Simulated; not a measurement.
# TiNbB4: what a guessed cell relaxes into, part 2 of 2

Aim: relax a trial structure of TiNbB4 and see where it ends.

DFT PBE, scalar-relativistic, plane waves, PAW. Earlier steps stand in the parts before.

## (4) Spin check on a coarse mesh

File input.yaml:

```yaml
crystal:
  lattice:
    - [4.2892870849, 0.0, 0.0]
    - [-2.1446435425, 3.7146315797, 0.0]
    - [0.0, 0.0, 4.7134232423]
  atoms:
    - { symbol: Ti, position: [0.3333333333, 0.6666666667, 0.5], spin: 1.0 }
    - { symbol: Nb, position: [0.6666666667, 0.3333333333, 0.5], spin: 1.0 }
    - { symbol: B, position: [0.0, 0.0, 0.5] }
    - { symbol: B, position: [0.0, 0.0, 0.8302692197] }
    - { symbol: B, position: [0.0, 0.0, 0.1697307803] }
    - { symbol: B, position: [0.6666666667, 0.3333333333, 0.0] }
basis:
  ecutwfc: 420
kpoints:
  mp_grid: { grid: [6, 6, 4] }
hamiltonian:
  xc: pbe
scf:
  occupations: { method: gaussian, width: 0.1 }
  lower_state_search: "off"
output:
  forces: true
  stress: true
  eigenvalues: true
  populations: true
magnetization:
  spin_polarized: true
```

Run with:

```bash
$ dft run input.yaml --threads 1 --pin off --max-ram 2560MiB --backend cpu --events-out ev --progress --plain --runs-dir out
```

Output (excerpt; [...] marks lines left out):

```text
[...]
SCF converged after 18 iterations
Magnetization: 0.0000 μB (18.5000 up, 18.5000 down)
Absolute magnetization: 0.0000 μB (∫|ρ↑−ρ↓|, with the PAW one-centre terms)
Spin contamination: 0.0000 ħ² per cell (⟨S²⟩ above its minimum at these occupations)
Per-site moments (μB) at R_I (Å): [(-2.5991368523582867e-7, 1.0215236844103361), (5.935148858827433e-6, 0.9721435437243752), (-2.364986750647303e-7, 0.6421381792444844), (7.927435766659434e-9, 0.6421381792444844), (7.927435715461872e-9, 0.6421381792444844), (-9.478844837062671e-7, [...]
Free energy (F): -7670.917857 eV
[...]
E sigma→0 (E₀):  -7670.910013 eV
Entropy (-TS):   -0.015687 eV (-2.615 meV/atom)
Fermi energy:    10.613324 eV
[...]
--- Forces (eV/Å), atoms counted from 1 ---
  atom   1  Ti     0.00000000     0.00000000     0.00000000
  atom   2  Nb    -0.00000000    -0.00000000     0.00000000
  atom   3  B      0.00000000    -0.00000000     0.00000000
  atom   4  B     -0.00000000    -0.00000000     0.00281191
  atom   5  B     -0.00000000    -0.00000000    -0.00281191
  atom   6  B      0.00000000     0.00000000     0.00000000
[...]
--- Stress (GPa, compression-positive) ---
       -0.006574       0.000000       0.000000
        0.000000      -0.006574       0.000000
        0.000000       0.000000       0.013953
  P = ⅓ Tr σ = 0.0003 GPa (0.003 kbar)
--- Band table (eV; the first three rows and the last of 42) ---
[... band rows left out ...]
[...]
--- Löwdin populations: 6 sites ---
  site symbol       q [e]    m [muB]
     0     Ti     11.1040    -0.0000
     1     Nb     12.6969     0.0000
     2      B      3.5277    -0.0000
     3      B      3.1542    -0.0000
     4      B      3.1542    -0.0000
     5      B      3.2449    -0.0000
  spilling = 0.003191 (of n_electrons = 37.000000)
```

Run time: 14 s. Hardware: 1 thread of Arm Neoverse V2, shared host; peak memory 0.35 GiB.

Site by site:

```csv
atom,Löwdin electrons
Ti1,11.10
Nb2,12.70
B3,3.53
B4,3.15
B5,3.15
B6,3.24
```

The same cell is solved with trial moments on Nb and Ti. The largest site moment that stays is 0.00 μB and the cell's total 0.00 μB. The workflow keeps spin only above 0.25 μB on a site, so the next run goes without spin.

## (5) Full relaxation

The end of the coarse run is made exact in the group found at a tolerance of 0.06 Å and reduced to its primitive cell.

File input.yaml:

```yaml
crystal:
  lattice:
    - [4.2892870849, 0.0, 0.0]
    - [-2.1446435425, 3.7146315797, 0.0]
    - [0.0, 0.0, 4.7134232423]
  atoms:
    - { symbol: Ti, position: [0.3333333333, 0.6666666667, 0.5] }
    - { symbol: Nb, position: [0.6666666667, 0.3333333333, 0.5] }
    - { symbol: B, position: [0.0, 0.0, 0.5] }
    - { symbol: B, position: [0.0, 0.0, 0.8302692197] }
    - { symbol: B, position: [0.0, 0.0, 0.1697307803] }
    - { symbol: B, position: [0.6666666667, 0.3333333333, 0.0] }
basis:
  ecutwfc: 420
kpoints:
  mp_grid: { grid: [12, 12, 8] }
hamiltonian:
  xc: pbe
scf:
  occupations: { method: gaussian, width: 0.1 }
output:
  forces: true
  stress: true
  eigenvalues: true
relax:
  adjacent_minimum: "off"
  f_tol: 0.01
  max_steps: 80
  cell: { stress_tol: 0.05 }
```

Run with:

```bash
$ dft run input.yaml --threads 1 --pin off --max-ram 2560MiB --backend cpu --events-out ev --progress --plain --runs-dir out
```

Output (excerpt; [...] marks lines left out):

```text
Warning: RAYON_NUM_THREADS=1 ignored (pool sized by the plan → 1); use --threads N
[...]
[... 5 set-up lines as earlier in the session ...]
[...]
Crystal: 6 atoms, lattice volume = 75.100 Å³
Basis set: ecut = 420 eV, 1485 PW (Γ), exchange–correlation on 60×60×64 points (8 copies of the dense FFT grid, shifted against one another)
Bands: 25, of which v1, the nominal top of the filled ones, is band 19 counted from 1 (18 counted from 0)
[... 2 set-up lines as earlier in the session ...]
k-points: 95 of 1152 (time reversal used)
[...]
  P = ⅓ Tr σ = -0.0014 GPa (-0.014 kbar)
--- Band table (eV; the first three rows and the last of 95) ---
[... band rows left out ...]
[...]
--- Relaxed structure (3 steps of the walk, 3 accepted, 1 SCFs on fresh bases) ---
  F+E_penalty+E_count = -7670.88936018 eV   max|allowed force component| = 3.882e-5 eV/Å   (the final SCF, on the basis selected at the relaxed cell)
  cell:  # Å, volume = 75.0788 Å³
    - [4.289510668150288, 2.8869090350677538e-11, 0.0]
    - [-2.1447553341001453, 3.7148252084080755, 0.0]
    - [0.0, 0.0, 4.7116326632545835]
  atoms:
    - { symbol: Ti, position: [0.33333333333333337, 0.6666666666666665, 0.49999999999999994] }
    - { symbol: Nb, position: [0.6666666666666665, 0.3333333333333332, 0.49999999999999994] }
    - { symbol: B, position: [2.004569350008667e-17, -8.635067969261894e-17, 0.49999999999999994] }
    - { symbol: B, position: [2.004569350008667e-17, -8.635067969261894e-17, 0.8308719160046214] }
    - { symbol: B, position: [2.004569350008667e-17, -8.635067969261894e-17, 0.16912808399537843] }
    - { symbol: B, position: [0.6666666666666665, 0.3333333333333332, 7.6674787215901e-21] }
```

Run time: 61 s. Hardware: 1 thread of Arm Neoverse V2, shared host; peak memory 0.44 GiB.

Relaxation path:

| step | E - E(step 1) (eV/cell) | largest force component (eV/Å) | pressure (GPa) | volume (Å³) |
| --- | --- | --- | --- | --- |
| 1 | 0.0000 | 0.2014 | -0.04 | 75.10 |
| 2 | -0.0005 | 0.0669 | -0.01 | 75.09 |
| 3 | -0.0006 | 0.0000 | 0.00 | 75.08 |
| 4 | -0.0006 | 0.0000 | 0.00 | 75.08 |

Step 1 is the start. Step 4 repeats the geometry before it on a plane-wave basis chosen anew for that cell, so its energy need not be comparable with the rows above.

|  | before | after | change |
| --- | --- | --- | --- |
| a (Å) | 4.289 | 4.290 | 0.0 % |
| b (Å) | 4.289 | 4.290 | 0.0 % |
| c (Å) | 4.713 | 4.712 | 0.0 % |
| volume (Å³/atom) | 12.52 | 12.51 | 0.0 % |
| shortest distance (Å) | 1.557 | 1.559 | +0.1 % |
| space group (0.01 Å) | P-6m2 | P-6m2 | same |

The run keeps the 12 symmetry operations of the start, so it could not have lowered the symmetry.

## (6) Results

The summary covers parts 1 to 2.

| quantity | value |
| --- | --- |
| symmetry at the end (tolerance 0.05 Å) | space group P-6m2 (No. 187) |
| conventional cell | a = 4.290 Å, b = 4.290 Å, c = 4.712 Å, α = 90.00°, β = 90.00°, γ = 120.00° |
| volume | 12.51 Å³/atom |
| energy over the elements | +0.79 eV/atom |
| gap on the mesh | none (metal) |

**Reading.** The space group P-6m2 (No. 187) is kept, at nearly the size of the first guess. With a positive formation energy it can't be a ground state. No finished test with a distortion of lower symmetry is shown, so the end may be a saddle point. Other magnetic orders were not searched.
